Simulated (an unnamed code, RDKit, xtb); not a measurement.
# Isomers of C5H6ClNO2, a sample narrowed down, part 2 of 2

A sample of isomers of C5H6ClNO2 is drawn. Aim: find which of them has the lowest free energy at 298.15 K, then its properties. The sample is small against all isomers, and the most stable one of this formula need not be in it.

xtb, the unnamed code and PySCF; isolated molecules.

## 8. Zero-point energy and free-energy terms

As xtb prints them, at 298.15 K, with its own treatment of low modes:

```csv
label,SMILES,spin,lowest mode (cm⁻¹),zero-point (kcal/mol),G − E (kcal/mol)
c211a,C=C(Cl)/C(=N\C)C(=O)O,singlet,30,64.7,42.2
c693a,C=CO/C(=C\Cl)C(N)=O,singlet,50,64.7,42.2
c991a,CCOc1cc(Cl)on1,singlet,43,67.0,45.3
```

## 9. The final energy

Single points at CCSD(T)/def2-SVP + MP2/def2-TZVPP - MP2/def2-SVP on the refined geometries decide the order.

c211a, CCSD(T)/def2-SVP:

Contents of input.yaml:

```yaml
crystal:
  periodic: [false, false, false]
  atoms:
    - {symbol: C, position_ang: [-2.566543, 0.140766, 1.517582]}
    - {symbol: C, position_ang: [-1.288021, -0.245329, 1.557357]}
    - {symbol: C, position_ang: [-0.316961, -0.132205, 0.427102]}
    - {symbol: C, position_ang: [-1.425827, -1.660227, -1.019850]}
    - {symbol: C, position_ang: [0.827755, 0.820992, 0.682591]}
    - {symbol: Cl, position_ang: [-0.605288, -1.009920, 2.972266]}
    - {symbol: "N", position_ang: [-0.376593, -0.736537, -0.693893]}
    - {symbol: O, position_ang: [0.848177, 1.583447, 1.620786]}
    - {symbol: O, position_ang: [1.794356, 0.745178, -0.239563]}
    - {symbol: H, position_ang: [-3.229127, 0.017007, 2.377010]}
    - {symbol: H, position_ang: [-2.956913, 0.612832, 0.611883]}
    - {symbol: H, position_ang: [-0.962082, -2.572874, -1.429289]}
    - {symbol: H, position_ang: [-2.018896, -1.234344, -1.847799]}
    - {symbol: H, position_ang: [-2.108852, -1.925188, -0.192760]}
    - {symbol: H, position_ang: [2.453499, 1.413182, 0.018300]}
basis:
  gaussian:
    orbitals: def2-SVP
correlation:
  method: ccsd_t
  frozen_orbitals: {O: 1, H: 0, "N": 1, C: 1, Cl: 5}
```

On the command line:

```bash
dft run input.yaml --threads 4 --pin off --max-ram 7830MiB --events-out events.jsonl --progress --plain --runs-dir runs
```

What it wrote, cut to the lines that bear on the results:

```text
Warning: RAYON_NUM_THREADS=4 ignored (pool sized by the plan → 4); use --threads N
Functional definition: HF
  name "HF"
[...]
1603 factors; integrals over basis functions are off by at most 1.3e-3 eV
[...]
mean field -23293.43471358 eV, -856.0179368668 hartree, gradient 1.8e-6 eV, S^2 0.000000; 0 other end points of the search recorded, 0 dependent functions left out; unrestricted orbitals would lower it
13 core orbitals not correlated: weight in the atoms' cores, before any rotation towards them, 1.000 or more for the frozen orbitals, at most 0.000 for the correlated occupied ones
reference -23293.43471358 eV, -856.0179368668 hartree; 25, 25 occupied and 122, 122 virtual orbitals, 1603 factors
second order -35.96685905 eV of doubles, -0.00000000 eV of singles
cycle   1  -36.21563230 eV  change   -2.5e-1 eV  update   1.5e-1
[...]
cycle  10  -37.47899701 eV  change   -5.9e-6 eV  update   3.1e-5
perturbative correction -1.35626044 eV, -0.0498416520 hartree
Total energy: -23332.26997102 eV, -857.4451062546 hartree
```

Run time: 74 s. Hardware: 4 threads of Arm Neoverse V1, shared host; peak memory 1.8 GiB.

## 10. c211a at MP2/def2-TZVPP

Changes to input.yaml since step 9:

```diff
@@ -9,3 +9,3 @@
     - {symbol: Cl, position_ang: [-0.605288, -1.009920, 2.972266]}
-    - {symbol: "N", position_ang: [-0.376593, -0.736537, -0.693893]}
+    - {symbol: N, position_ang: [-0.376593, -0.736537, -0.693893]}
     - {symbol: O, position_ang: [0.848177, 1.583447, 1.620786]}
@@ -19,6 +19,3 @@
 basis:
-  gaussian:
-    orbitals: def2-SVP
-correlation:
-  method: ccsd_t
-  frozen_orbitals: {O: 1, H: 0, "N": 1, C: 1, Cl: 5}
+  gaussian: {orbitals: def2-TZVPP}
+correlation: {method: mp2, frozen_orbitals: {O: 1, H: 0, "N": 1, C: 1, Cl: 5}}
```

On the command line:

```bash
dft run input.yaml --threads 4 --pin off --max-ram 7830MiB --events-out events.jsonl --progress --plain --runs-dir runs
```

What it wrote:

```text
Warning: RAYON_NUM_THREADS=4 ignored (pool sized by the plan → 4); use --threads N
[... 2 set-up lines as earlier in the session ...]
  exchange = exact_x
  correlation = 0
2304 factors; integrals over basis functions are off by at most 8.0e-4 eV
mean field evaluation 1: about -23303.1184 eV, gradient 5.4e1 eV
mean field evaluation 2: about -23303.6381 eV, gradient 5.4e1 eV
mean field evaluation 4: about -23310.1006 eV, gradient 7.1e0 eV
mean field evaluation 8: about -23310.2899 eV, gradient 7.4e-1 eV
mean field evaluation 16: about -23310.2941 eV, gradient 2.1e-6 eV
mean field -23310.29413153 eV, -856.6375090488 hartree, gradient 2.1e-6 eV, S^2 0.000000; 0 other end points of the search recorded, 0 dependent functions left out; unrestricted orbitals would lower it
13 core orbitals not correlated: weight in the atoms' cores, before any rotation towards them, 1.000 or more for the frozen orbitals, at most 0.000 for the correlated occupied ones
reference -23310.29413153 eV, -856.6375090488 hartree; 25, 25 occupied and 336, 336 virtual orbitals, 2304 factors
second order -44.99708053 eV of doubles, -0.00000000 eV of singles
Total energy: -23355.29121205 eV, -858.2911212580 hartree
```

Wall time 16 s (4 threads of Arm Neoverse V1, shared host); peak memory 1.5 GiB.

## 11. c693a at CCSD(T)/def2-SVP

Contents of input.yaml:

```yaml
crystal:
  periodic: [false, false, false]
  atoms:
    - symbol: C
      position_ang: [-2.498918, -0.293939, -2.598949]
    - symbol: C
      position_ang: [-1.551307, -0.262763, -1.661776]
    - symbol: C
      position_ang: [-0.684105, 0.623554, 0.355386]
    - symbol: C
      position_ang: [0.500414, 1.160176, 0.005518]
    - symbol: C
      position_ang: [-0.908916, 0.269507, 1.801280]
    - symbol: Cl
      position_ang: [0.899400, 1.708746, -1.571980]
    - symbol: "N"
      position_ang: [-2.135203, -0.259521, 2.049121]
    - symbol: O
      position_ang: [-1.747101, 0.401100, -0.473305]
    - symbol: O
      position_ang: [-0.051335, 0.445384, 2.651740]
    - symbol: H
      position_ang: [-2.334100, -0.872954, -3.508167]
    - symbol: H
      position_ang: [-3.436261, 0.254139, -2.476508]
    - symbol: H
      position_ang: [-0.590144, -0.783208, -1.738479]
    - symbol: H
      position_ang: [1.265634, 1.286573, 0.774221]
    - symbol: H
      position_ang: [-2.829056, -0.335455, 1.316419]
    - symbol: H
      position_ang: [-2.373777, -0.482760, 3.007266]
basis:
  gaussian: {orbitals: def2-SVP}
correlation: {method: ccsd_t, frozen_orbitals: {O: 1, H: 0, "N": 1, C: 1, Cl: 5}}
```

On the command line:

```bash
dft run input.yaml --threads 4 --pin off --max-ram 7830MiB --events-out events.jsonl --progress --plain --runs-dir runs
```

What it wrote, cut to the lines that bear on the results:

```text
Warning: RAYON_NUM_THREADS=4 ignored (pool sized by the plan → 4); use --threads N
[... 2 set-up lines as earlier in the session ...]
[...]
1601 factors; integrals over basis functions are off by at most 1.4e-3 eV
[...]
mean field -23293.37377401 eV, -856.0156973789 hartree, gradient 1.1e-6 eV, S^2 0.000000; 0 other end points of the search recorded, 0 dependent functions left out; unrestricted orbitals would lower it
13 core orbitals not correlated: weight in the atoms' cores, before any rotation towards them, 1.000 or more for the frozen orbitals, at most 0.000 for the correlated occupied ones
reference -23293.37377401 eV, -856.0156973789 hartree; 25, 25 occupied and 122, 122 virtual orbitals, 1601 factors
second order -35.72749801 eV of doubles, -0.00000000 eV of singles
cycle   1  -36.06297758 eV  change   -3.4e-1 eV  update   1.5e-1
[...]
cycle  10  -37.28568756 eV  change   -3.6e-5 eV  update   3.5e-5
perturbative correction -1.32587077 eV, -0.0487248521 hartree
Total energy: -23331.98533233 eV, -857.4346459755 hartree
```

Run time: 73 s. Hardware: 4 threads of Arm Neoverse V1, shared host; peak memory 1.8 GiB.

For c211a, c693a the log finds that unrestricted Hartree-Fock orbitals lie lower, a sign to watch the closed-shell reference there.

## 12. Free energies and the winner

Energies in kcal/mol from c211a; G adds the thermal terms to the CCSD(T)/def2-SVP + MP2/def2-TZVPP - MP2/def2-SVP energy. The columns left of the relaxed level are at the tight-binding geometries.

```csv
label,SMILES,spin,GFN2-xTB,HF/STO-3G,r2SCAN-D4/def2-SVP,"r2SCAN-D4/def2-SVP, relaxed",HF/def2-SVP,MP2/def2-SVP,CCSD(T)/def2-SVP + MP2/def2-TZVPP - MP2/def2-SVP,G,share at equilibrium,T1
c211a,C=C(Cl)/C(=N\C)C(=O)O,singlet,0.0,0.0,0.0,0.0,0.0,0.0,0.0,0.0,99.9 %,0.014
c693a,C=CO/C(=C\Cl)C(N)=O,singlet,3.6,8.2,-0.2,0.4,1.4,6.9,4.4,4.3,0.1 %,0.015
c991a,CCOc1cc(Cl)on1,singlet,-7.1,-42.6,17.4,18.2,28.5,24.3,21.9,24.9,< 0.1 %,0.015
```

Lowest found: c211a, `C=C(Cl)/C(=N\C)C(=O)O`, a singlet. Bond lengths: C1–C2 1.336 Å, C2–C3 1.494 Å, C3–C5 1.511 Å, C2–Cl6 1.747 Å, C3–N7 1.275 Å, C4–N7 1.435 Å, C5–O8 1.209 Å, C5–O9 1.338 Å, C1–H10 1.092 Å, C1–H11 1.093 Å, C4–H12 1.103 Å, C4–H13 1.104 Å, C4–H14 1.105 Å, O9–H15 0.973 Å. Some angles: C1–C2–C3 125.3°, C1–C2–Cl6 121.6°, C3–C2–Cl6 113.1°, C2–C3–C5 114.3°, C2–C3–N7 126.8°, C5–C3–N7 118.9°, C3–C5–O8 122.8°, C3–C5–O9 113.3°, O8–C5–O9 123.9°, C3–N7–C4 122.6°.

```xyz
15

C    -2.5665    0.1408    1.5176
C    -1.2880   -0.2453    1.5574
C    -0.3170   -0.1322    0.4271
C    -1.4258   -1.6602   -1.0198
C     0.8278    0.8210    0.6826
Cl   -0.6053   -1.0099    2.9723
N    -0.3766   -0.7365   -0.6939
O     0.8482    1.5834    1.6208
O     1.7944    0.7452   -0.2396
H    -3.2291    0.0170    2.3770
H    -2.9569    0.6128    0.6119
H    -0.9621   -2.5729   -1.4293
H    -2.0189   -1.2343   -1.8478
H    -2.1089   -1.9252   -0.1928
H     2.4535    1.4132    0.0183
```

## 13. What came out

This closing draws on all 2 parts.

```
                                 quantity                                                                     value
                   lowest structure found                                            C=C(Cl)/C(=N\C)C(=O)O, singlet
                            next finalist                    C=CO/C(=C\Cl)C(N)=O, singlet, 4.3 kcal/mol higher in G
share at equilibrium, among the finalists                                                                    99.9 %
                                   funnel  18 starts, 18 minima at GFN2-xTB, 14 screening runs, 3 relaxed, 3 ranked
```

`C=C(Cl)/C(=N\C)C(=O)O` comes out lowest. Among the finalists first place is clear (4.3 kcal/mol); structures outside the list aren't covered. r2SCAN-D4/def2-SVP, relaxed, HF/def2-SVP and MP2/def2-SVP already put its bonding pattern lowest among the structures in one piece; GFN2-xTB favours the singlet CCOc1cc(Cl)on1 (c991b, not a finalist); HF/STO-3G favours the singlet CCOc1oncc1Cl (c349a, not a finalist); r2SCAN-D4/def2-SVP favours the singlet C=CO/C(=C\Cl)C(N)=O. 6 minima inside the window were never screened. The search is not exhaustive (a finite list of starts, one conformer a finalist), so a lower isomer can't be ruled out. Only 6 drawn patterns were tried, so whole families of isomers are missing, and the result ranks this sample alone.
